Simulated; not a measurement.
**CH8N2OSi: molecular dynamics**

The plan is to follow the molecule's vibrations and see whether its bonds hold. The start is relaxed first. Runs: 150 steps of 0.25 fs under a Langevin thermostat at 1500 K; 150 steps of 0.25 fs under a Langevin thermostat at 3000 K. SMILES of the start: CO[SiH](N)N.

Method: RKS CAM-B3LYP/STO-3G.

**1. The structure to begin with**

Bond lengths: Si1–H2 1.460 Å, Si1–N3 1.820 Å, N3–H4 1.060 Å, N3–H5 1.060 Å, Si1–N6 1.819 Å, N6–H7 1.060 Å, N6–H8 1.060 Å, Si1–O9 1.679 Å, O9–C10 1.420 Å, C10–H11 1.110 Å, C10–H12 1.110 Å, C10–H13 1.110 Å. Angles (14 of 19 angles, heavy atoms first): N3–Si1–N6 109.5°, N3–Si1–O9 109.5°, N6–Si1–O9 109.5°, Si1–O9–C10 125.0°, H2–Si1–N3 109.5°, H2–Si1–N6 109.5°, H2–Si1–O9 109.5°, Si1–N3–H4 120.0°, Si1–N3–H5 120.0°, Si1–N6–H7 120.0°, Si1–N6–H8 120.0°, O9–C10–H11 109.5°, O9–C10–H12 109.5°, O9–C10–H13 109.5°.

As a file:

```xyz
13

Si    0.0000    0.0000    0.0000
H     0.0000    0.0000    1.4600
N     1.7163    0.0000   -0.6061
H     2.2145   -0.9180   -0.7868
H     2.2175    0.9180   -0.7783
N    -0.8572    1.4851   -0.6061
H    -1.8773    1.4300   -0.8888
H    -0.3367    2.4058   -0.6766
O    -0.7913   -1.3709   -0.5594
C    -1.5365   -2.2685    0.2501
H    -1.2251   -2.1576    1.3097
H    -2.6187   -2.0400    0.1571
H    -1.3490   -3.3106   -0.0830
```

**2. Relaxing the start**

Contents of input.yaml:

```yaml
crystal:
  periodic: [false, false, false]
  atoms:
    - { symbol: Si, position_ang: [0.0, 0.0, 0.0] }
    - { symbol: H, position_ang: [0.0, 0.0, 1.46] }
    - { symbol: "N", position_ang: [1.7163, 0.0, -0.6061] }
    - { symbol: H, position_ang: [2.2145, -0.918, -0.7868] }
    - { symbol: H, position_ang: [2.2175, 0.918, -0.7783] }
    - { symbol: "N", position_ang: [-0.8572, 1.4851, -0.6061] }
    - { symbol: H, position_ang: [-1.8773, 1.43, -0.8888] }
    - { symbol: H, position_ang: [-0.3367, 2.4058, -0.6766] }
    - { symbol: O, position_ang: [-0.7913, -1.3709, -0.5594] }
    - { symbol: C, position_ang: [-1.5365, -2.2685, 0.2501] }
    - { symbol: H, position_ang: [-1.2251, -2.1576, 1.3097] }
    - { symbol: H, position_ang: [-2.6187, -2.04, 0.1571] }
    - { symbol: H, position_ang: [-1.349, -3.3106, -0.083] }
basis:
  gaussian: { orbitals: STO-3G }
hamiltonian:
  xc: cam_b3lyp
relax:
  f_tol: 0.02
  max_steps: 40
```

Launch:

```bash
> dft run input.yaml --threads 1 --pin off --max-ram 2048MiB --backend cpu --events-out ev --progress --plain --runs-dir out
```

Output, cut to the lines that bear on the results:

```text
Warning: RAYON_NUM_THREADS=1 ignored (pool sized by the plan → 1); use --threads N
[...]
Functional definition: CAM-B3LYP
[...]
529 factors; integrals over basis functions are off by at most 9.1e-6 eV
214 factors; integrals over basis functions are off by at most 7.0e-7 eV
[...]
mean field -13895.84212269 eV, -510.6627790688 hartree, gradient 2.9e-5 eV, S^2 0.000000; 0 other end points of the search recorded, 0 dependent functions left out
[...]
reference -13895.84223425 eV, -510.6627831687 hartree; 25, 25 occupied and 12, 12 virtual orbitals, 529 factors
relax step   1: F+E_penalty+E_count = -13895.84212269 eV  Δ(F+E_penalty+E_count) = +0.000e0 eV  max|allowed force component| = 2.097e0 eV/Å  Δτ_max = 0.0000 Å  (21 SCF iters, accepted)
[...]
relax step   7: F+E_penalty+E_count = -13896.69767925 eV  Δ(F+E_penalty+E_count) = -2.188e-2 eV  max|allowed force component| = 1.854e-1 eV/Å  Δτ_max = 0.0781 Å  (24 SCF iters, accepted)
[...]
relax step  13: F+E_penalty+E_count = -13896.77988790 eV  Δ(F+E_penalty+E_count) = -5.806e-3 eV  max|allowed force component| = 2.114e-1 eV/Å  Δτ_max = 0.0975 Å  (25 SCF iters, accepted)
[...]
relax step  19: F+E_penalty+E_count = -13896.80308190 eV  Δ(F+E_penalty+E_count) = -4.548e-3 eV  max|allowed force component| = 4.175e-2 eV/Å  Δτ_max = 0.0771 Å  (24 SCF iters, accepted)
[...]
relax step  24: F+E_penalty+E_count = -13896.81015559 eV  Δ(F+E_penalty+E_count) = -2.092e-3 eV  max|allowed force component| = 2.492e-1 eV/Å  Δτ_max = 0.1060 Å  (24 SCF iters, accepted)
relax step  25: F+E_penalty+E_count = -13896.81361074 eV  Δ(F+E_penalty+E_count) = -3.455e-3 eV  max|allowed force component| = 2.476e-1 eV/Å  Δτ_max = 0.0594 Å  (24 SCF iters, accepted)
```

**3. More of the same log: start relaxed**

The log, continued:

```text
relax step  26: F+E_penalty+E_count = -13896.81691299 eV  Δ(F+E_penalty+E_count) = -3.302e-3 eV  max|allowed force component| = 1.139e-1 eV/Å  Δτ_max = 0.0316 Å  (25 SCF iters, accepted)
relax step  27: F+E_penalty+E_count = -13896.82441834 eV  Δ(F+E_penalty+E_count) = -7.505e-3 eV  max|allowed force component| = 1.281e-1 eV/Å  Δτ_max = 0.1751 Å  (24 SCF iters, accepted)
relax step  28: F+E_penalty+E_count = -13896.82757664 eV  Δ(F+E_penalty+E_count) = -3.158e-3 eV  max|allowed force component| = 3.550e-1 eV/Å  Δτ_max = 0.0683 Å  (24 SCF iters, accepted)
relax step  29: F+E_penalty+E_count = -13896.83815193 eV  Δ(F+E_penalty+E_count) = -1.058e-2 eV  max|allowed force component| = 2.493e-1 eV/Å  Δτ_max = 0.1201 Å  (25 SCF iters, accepted)
relax step  30: F+E_penalty+E_count = -13896.80392914 eV  Δ(F+E_penalty+E_count) = +3.422e-2 eV  max|allowed force component| = 1.300e0 eV/Å  Δτ_max = 0.1950 Å  (24 SCF iters, rejected (line search))
relax step  31: F+E_penalty+E_count = -13896.85272049 eV  Δ(F+E_penalty+E_count) = -1.457e-2 eV  max|allowed force component| = 1.212e-1 eV/Å  Δτ_max = 0.0974 Å  (24 SCF iters, accepted)
relax step  32: F+E_penalty+E_count = -13896.85540433 eV  Δ(F+E_penalty+E_count) = -2.684e-3 eV  max|allowed force component| = 4.517e-1 eV/Å  Δτ_max = 0.0981 Å  (24 SCF iters, accepted)
relax step  33: F+E_penalty+E_count = -13896.85970855 eV  Δ(F+E_penalty+E_count) = -4.304e-3 eV  max|allowed force component| = 2.445e-1 eV/Å  Δτ_max = 0.1500 Å  (24 SCF iters, accepted)
relax step  34: F+E_penalty+E_count = -13896.83313404 eV  Δ(F+E_penalty+E_count) = +2.657e-2 eV  max|allowed force component| = 6.552e-1 eV/Å  Δτ_max = 0.0863 Å  (24 SCF iters, rejected (line search))
[...]
reference -13896.86613051 eV, -510.7004106620 hartree; 25, 25 occupied and 12, 12 virtual orbitals, 532 factors
relax step  35: F+E_penalty+E_count = -13896.86602472 eV  Δ(F+E_penalty+E_count) = -6.316e-3 eV  max|allowed force component| = 8.519e-2 eV/Å  Δτ_max = 0.0420 Å  (25 SCF iters, accepted)
these checks for a lower state are left out or cut short: starts, cluster_reference, orbital_swaps, neighbouring_geometries, increment
532 factors; integrals over basis functions are off by at most 4.1e-5 eV
214 factors; integrals over basis functions are off by at most 8.1e-7 eV
mean field evaluation 256: about -13896.8670 eV, gradient 7.2e-5 eV
mean field -13896.86702856 eV, -510.7004436648 hartree, gradient 2.0e-5 eV, S^2 0.000000; 0 other end points of the search recorded, 0 dependent functions left out
the calculation of the forces begins
reference -13896.86713474 eV, -510.7004475667 hartree; 25, 25 occupied and 12, 12 virtual orbitals, 532 factors
relax step  36: F+E_penalty+E_count = -13896.86702856 eV  Δ(F+E_penalty+E_count) = -1.004e-3 eV  max|allowed force component| = 5.923e-2 eV/Å  Δτ_max = 0.0387 Å  (25 SCF iters, accepted)
these checks for a lower state are left out or cut short: starts, cluster_reference, orbital_swaps, neighbouring_geometries, increment
532 factors; integrals over basis functions are off by at most 4.1e-5 eV
214 factors; integrals over basis functions are off by at most 8.1e-7 eV
mean field -13896.86662561 eV, -510.7004288565 hartree, gradient 2.0e-5 eV, S^2 0.000000; 0 other end points of the search recorded, 0 dependent functions left out
the calculation of the forces begins
reference -13896.86673191 eV, -510.7004327630 hartree; 25, 25 occupied and 12, 12 virtual orbitals, 532 factors
relax step  37: F+E_penalty+E_count = -13896.86662561 eV  Δ(F+E_penalty+E_count) = +4.030e-4 eV  max|allowed force component| = 2.080e-1 eV/Å  Δτ_max = 0.0097 Å  (26 SCF iters, rejected (line search))
these checks for a lower state are left out or cut short: starts, cluster_reference, orbital_swaps, neighbouring_geometries, increment
532 factors; integrals over basis functions are off by at most 4.1e-5 eV
214 factors; integrals over basis functions are off by at most 8.1e-7 eV
mean field -13896.86733897 eV, -510.7004550722 hartree, gradient 2.5e-5 eV, S^2 0.000000; 0 other end points of the search recorded, 0 dependent functions left out
the calculation of the forces begins
reference -13896.86744521 eV, -510.7004589764 hartree; 25, 25 occupied and 12, 12 virtual orbitals, 532 factors
relax step  38: F+E_penalty+E_count = -13896.86733897 eV  Δ(F+E_penalty+E_count) = -3.104e-4 eV  max|allowed force component| = 2.354e-2 eV/Å  Δτ_max = 0.0047 Å  (20 SCF iters, accepted)
these checks for a lower state are left out or cut short: starts, cluster_reference, orbital_swaps, neighbouring_geometries, increment
532 factors; integrals over basis functions are off by at most 4.0e-5 eV
214 factors; integrals over basis functions are off by at most 8.1e-7 eV
mean field -13896.86729438 eV, -510.7004534334 hartree, gradient 1.9e-5 eV, S^2 0.000000; 0 other end points of the search recorded, 0 dependent functions left out
the calculation of the forces begins
reference -13896.86740101 eV, -510.7004573523 hartree; 25, 25 occupied and 12, 12 virtual orbitals, 532 factors
relax step  39: F+E_penalty+E_count = -13896.86729438 eV  Δ(F+E_penalty+E_count) = +4.460e-5 eV  max|allowed force component| = 5.504e-2 eV/Å  Δτ_max = 0.0518 Å  (24 SCF iters, rejected (line search))
these checks for a lower state are left out or cut short: starts, cluster_reference, orbital_swaps, neighbouring_geometries, increment
532 factors; integrals over basis functions are off by at most 4.1e-5 eV
214 factors; integrals over basis functions are off by at most 8.1e-7 eV
mean field -13896.86764122 eV, -510.7004661798 hartree, gradient 2.0e-5 eV, S^2 0.000000; 0 other end points of the search recorded, 0 dependent functions left out
the calculation of the forces begins
reference -13896.86774772 eV, -510.7004700934 hartree; 25, 25 occupied and 12, 12 virtual orbitals, 532 factors
relax step  40: F+E_penalty+E_count = -13896.86764122 eV  Δ(F+E_penalty+E_count) = -3.023e-4 eV  max|allowed force component| = 1.989e-2 eV/Å  Δτ_max = 0.0252 Å  (25 SCF iters, accepted)
532 factors; integrals over basis functions are off by at most 4.1e-5 eV
214 factors; integrals over basis functions are off by at most 8.1e-7 eV
mean field evaluation 288: about -13896.8676 eV, gradient 2.0e-5 eV
mean field -13896.86764122 eV, -510.7004661798 hartree, gradient 2.0e-5 eV, S^2 0.000000; 1 other end points of the search recorded, 0 dependent functions left out
the calculation of the forces begins
reference -13896.86774772 eV, -510.7004700934 hartree; 25, 25 occupied and 12, 12 virtual orbitals, 532 factors
Total energy: -13896.86774772 eV, -510.7004700934 hartree
Atom 0 at     0.141134    -0.070340     0.150565 Å, force     0.015871     0.000349    -0.006308 eV/Å
Atom 1 at     0.226043    -0.042529     1.590386 Å, force    -0.000588     0.001204     0.003464 eV/Å
Atom 2 at     1.699616     0.360154    -0.488514 Å, force     0.004144    -0.010261     0.008182 eV/Å
Atom 3 at     2.511486    -0.006921     0.044501 Å, force    -0.019889     0.009161    -0.009625 eV/Å
Atom 4 at     1.858107     0.121257    -1.486534 Å, force     0.000739     0.001575     0.005081 eV/Å
Atom 5 at    -1.139092     1.012036    -0.310272 Å, force     0.000954     0.003383    -0.006806 eV/Å
Atom 6 at    -1.164585     1.906941     0.215315 Å, force     0.002459    -0.004710    -0.002886 eV/Å
Atom 7 at    -1.188009     1.251131    -1.319778 Å, force    -0.000673    -0.002063     0.009122 eV/Å
Atom 8 at    -0.228747    -1.609816    -0.481204 Å, force     0.003995     0.004152    -0.000222 eV/Å
Atom 9 at    -1.523249    -2.076696    -0.018810 Å, force    -0.001940    -0.002994    -0.002824 eV/Å
Atom 10 at    -1.536466    -2.305342     1.068005 Å, force    -0.000020    -0.001652     0.000708 eV/Å
Atom 11 at    -2.341342    -1.353900    -0.214458 Å, force    -0.001791     0.000766     0.000043 eV/Å
Atom 12 at    -1.758397    -3.012675    -0.557402 Å, force    -0.003261     0.001089     0.002071 eV/Å
Dipole moment:     0.092291     0.077759     0.021056 e Å
```

Wall time 1.8 min (1 thread of Arm Neoverse V2, shared host); peak memory 0.15 GiB.

The steps of the relaxation, one in 2:

| step | energy from step 1 (eV) | largest force component (eV/Å) |
| --- | --- | --- |
| 1 | 0.0000 | 2.0967 |
| 3 | -0.7040 | 0.4718 |
| 5 | -0.7640 | 1.1359 |
| 7 | -0.8556 | 0.1854 |
| 9 | -0.9183 | 0.1882 |
| 11x | -0.9108 | 1.1179 |
| 13 | -0.9378 | 0.2114 |
| 15 | -0.9441 | 0.2219 |
| 17 | -0.9535 | 0.0683 |
| 19 | -0.9610 | 0.0417 |
| 21 | -0.9628 | 0.3659 |
| 23 | -0.9659 | 0.1215 |
| 25 | -0.9715 | 0.2476 |
| 27 | -0.9823 | 0.1281 |
| 29 | -0.9960 | 0.2493 |
| 31 | -1.0106 | 0.1212 |
| 33 | -1.0176 | 0.2445 |
| 35 | -1.0239 | 0.0852 |
| 37x | -1.0245 | 0.2080 |
| 39x | -1.0252 | 0.0550 |
| 40 | -1.0255 | 0.0199 |

Step 1 is the start. 6 steps were tried and not accepted (11, 20, 30, 34, 37, 39; marked x where the table lists them).

After: Bond lengths: Si1–H2 1.443 Å, Si1–N3 1.739 Å, N3–H4 1.038 Å, N3–H5 1.038 Å, Si1–N6 1.739 Å, N6–H7 1.038 Å, N6–H8 1.039 Å, Si1–O9 1.705 Å, O9–C10 1.452 Å, C10–H11 1.111 Å, C10–H12 1.109 Å, C10–H13 1.105 Å. Angles (14 of 19 angles, heavy atoms first): N3–Si1–N6 114.1°, N3–Si1–O9 106.4°, N6–Si1–O9 107.7°, Si1–O9–C10 111.5°, H2–Si1–N3 108.0°, H2–Si1–N6 107.2°, H2–Si1–O9 113.6°, Si1–N3–H4 115.1°, Si1–N3–H5 115.7°, Si1–N6–H7 114.9°, Si1–N6–H8 115.8°, O9–C10–H11 112.9°, O9–C10–H12 113.1°, O9–C10–H13 107.9°.

**4. Run 1**

150 steps of 0.25 fs under a Langevin thermostat at 1500 K, from the relaxed start. H is given a mass of 2.014 u.

Contents of input.yaml:

```yaml
crystal:
  periodic: [false, false, false]
  atoms:
    - { symbol: Si, position_ang: [0.141134, -0.07034, 0.150565] }
    - { symbol: H, position_ang: [0.226043, -0.042529, 1.590386] }
    - { symbol: "N", position_ang: [1.699616, 0.360154, -0.488514] }
    - { symbol: H, position_ang: [2.511486, -0.006921, 0.044501] }
    - { symbol: H, position_ang: [1.858107, 0.121257, -1.486534] }
    - { symbol: "N", position_ang: [-1.139092, 1.012036, -0.310272] }
    - { symbol: H, position_ang: [-1.164585, 1.906941, 0.215315] }
    - { symbol: H, position_ang: [-1.188009, 1.251131, -1.319778] }
    - { symbol: O, position_ang: [-0.228747, -1.609816, -0.481204] }
    - { symbol: C, position_ang: [-1.523249, -2.076696, -0.01881] }
    - { symbol: H, position_ang: [-1.536466, -2.305342, 1.068005] }
    - { symbol: H, position_ang: [-2.341342, -1.3539, -0.214458] }
    - { symbol: H, position_ang: [-1.758397, -3.012675, -0.557402] }
basis:
  gaussian: { orbitals: STO-3G }
hamiltonian:
  xc: cam_b3lyp
md:
  timestep: 0.25
  n_steps: 150
  ensemble: nvt_langevin
  temperature: 1500.0
  initial_velocities: maxwell_boltzmann
  seed: 205436
  friction: 0.05
  masses: [{ species: H, mass: 2.014 }]
```

Launch:

```bash
> dft run input.yaml --threads 1 --pin off --max-ram 2048MiB --backend cpu --events-out ev --progress --plain --runs-dir out
```

Output, cut to the lines that bear on the results:

```text
Warning: RAYON_NUM_THREADS=1 ignored (pool sized by the plan → 1); use --threads N
[...]
Functional definition: CAM-B3LYP
[...]
538 factors; integrals over basis functions are off by at most 1.1e-5 eV
214 factors; integrals over basis functions are off by at most 8.1e-7 eV
[...]
mean field -13896.86765612 eV, -510.7004667272 hartree, gradient 2.3e-5 eV, S^2 0.000000; 0 other end points of the search recorded, 0 dependent functions left out
[...]
reference -13896.86776199 eV, -510.7004706180 hartree; 25, 25 occupied and 12, 12 virtual orbitals, 538 factors
md step     0: t =     0.00 fs  T =  1384.6 K  F+E_penalty+E_count = -13896.86765612 eV  E_kin = 2.326680 eV  (22 SCF iters)
[...]
md step    18: t =     4.50 fs  T =   930.1 K  F+E_penalty+E_count = -13896.17630861 eV  E_kin = 1.562977 eV  (26 SCF iters)
[...]
md step    36: t =     9.00 fs  T =   745.3 K  F+E_penalty+E_count = -13896.01798349 eV  E_kin = 1.252406 eV  (28 SCF iters)
[...]
md step    54: t =    13.50 fs  T =   983.1 K  F+E_penalty+E_count = -13896.20486759 eV  E_kin = 1.651964 eV  (26 SCF iters)
[...]
md step    72: t =    18.00 fs  T =   666.5 K  F+E_penalty+E_count = -13895.76235056 eV  E_kin = 1.119929 eV  (29 SCF iters)
md step    73: t =    18.25 fs  T =   692.3 K  F+E_penalty+E_count = -13895.74512903 eV  E_kin = 1.163307 eV  (29 SCF iters)
```

**5. The output, continued: dynamics from the start**

The log, continued, cut to the lines that bear on the results:

```text
md step    74: t =    18.50 fs  T =   791.9 K  F+E_penalty+E_count = -13895.73433885 eV  E_kin = 1.330741 eV  (28 SCF iters)
[...]
md step    93: t =    23.25 fs  T =  1423.3 K  F+E_penalty+E_count = -13896.02012270 eV  E_kin = 2.391727 eV  (28 SCF iters)
[...]
md step   112: t =    28.00 fs  T =  1263.4 K  F+E_penalty+E_count = -13895.19404216 eV  E_kin = 2.123012 eV  (27 SCF iters)
[...]
md step   131: t =    32.75 fs  T =  1354.8 K  F+E_penalty+E_count = -13895.12563930 eV  E_kin = 2.276618 eV  (27 SCF iters)
[...]
md step   149: t =    37.25 fs  T =  1215.1 K  F+E_penalty+E_count = -13894.70740282 eV  E_kin = 2.041884 eV  (26 SCF iters)
[...]
md step   150: t =    37.50 fs  T =  1143.9 K  F+E_penalty+E_count = -13894.64726286 eV  E_kin = 1.922265 eV  (23 SCF iters)
Total energy: -13894.64737045 eV, -510.6188727338 hartree
[...]
Atom 3 at     2.459709     0.630692     0.056746 Å, force    -3.137573    -0.762542    -1.397177 eV/Å
Atom 4 at     1.917567    -0.748047    -0.844863 Å, force    -0.580768     2.344362     0.340952 eV/Å
Atom 5 at    -1.295899     1.201769    -0.273387 Å, force     2.535809    -0.731612     3.334467 eV/Å
Atom 6 at    -1.450239     2.215658    -0.187019 Å, force     0.838754    -0.090882     0.420655 eV/Å
Atom 7 at    -1.657435     0.887091    -1.092364 Å, force    -3.043999    -0.949602    -5.015511 eV/Å
Atom 8 at    -0.206482    -1.594528    -0.425579 Å, force     0.139043     0.729383    -2.653792 eV/Å
Atom 9 at    -1.335850    -2.288109     0.083506 Å, force    -0.796229    -0.575041     2.877205 eV/Å
Atom 10 at    -0.803264    -3.079398     0.833078 Å, force    -2.524442     1.818719    -1.315102 eV/Å
Atom 11 at    -2.149491    -1.572360     0.526947 Å, force     1.735969    -1.429536     0.369435 eV/Å
Atom 12 at    -1.985544    -2.834565    -0.636608 Å, force     0.947660    -0.306489    -0.598740 eV/Å
Dipole moment:    -0.127265     0.104527     0.018466 e Å
```

It took 6 min on 1 thread of Arm Neoverse V2, shared host; peak memory 0.11 GiB.

**6. The trajectory**

One step in 6; energies are changes from step 0:

| time (fs) | T (K) | potential energy change (meV/atom) |
| --- | --- | --- |
| 0.0 | 1385 | 0.0 |
| 1.5 | 1235 | 21.9 |
| 3.0 | 1059 | 48.2 |
| 4.5 | 930 | 53.2 |
| 6.0 | 1002 | 57.3 |
| 7.5 | 808 | 67.6 |
| 9.0 | 745 | 65.4 |
| 10.5 | 692 | 53.8 |
| 12.0 | 890 | 43.9 |
| 13.5 | 983 | 51.0 |
| 15.0 | 884 | 61.6 |
| 16.5 | 788 | 71.2 |
| 18.0 | 666 | 85.0 |
| 19.5 | 938 | 86.8 |
| 21.0 | 980 | 80.7 |
| 22.5 | 1237 | 66.0 |
| 24.0 | 1604 | 72.3 |
| 25.5 | 1375 | 102.6 |
| 27.0 | 1247 | 122.1 |
| 28.5 | 1123 | 132.5 |
| 30.0 | 949 | 150.2 |
| 31.5 | 1068 | 149.4 |
| 33.0 | 1292 | 131.5 |
| 34.5 | 1438 | 127.1 |
| 36.0 | 1517 | 138.8 |
| 37.5 | 1144 | 170.8 |

time (fs), T (K) and a bar:
```
      0.0       1385 #########################
      1.8       1181 ##################
      3.2       1064 ##############
      5.0        993 ############
      6.5        844 #######
      8.2        706 ##
      9.8        639 
     11.5        899 #########
     13.0        916 #########
     14.8        960 ###########
     16.2        713 ###
     18.0        666 #
     19.5        938 ##########
     21.2        977 ###########
     22.8       1288 ######################
     24.5       1449 ############################
     26.0       1373 #########################
     27.8       1373 #########################
     29.2       1229 ####################
     31.0       1131 #################
     32.5       1371 #########################
     34.2       1322 #######################
     35.8       1520 ##############################
     37.5       1144 #################
```

(Part 1 of 2 ends here.)
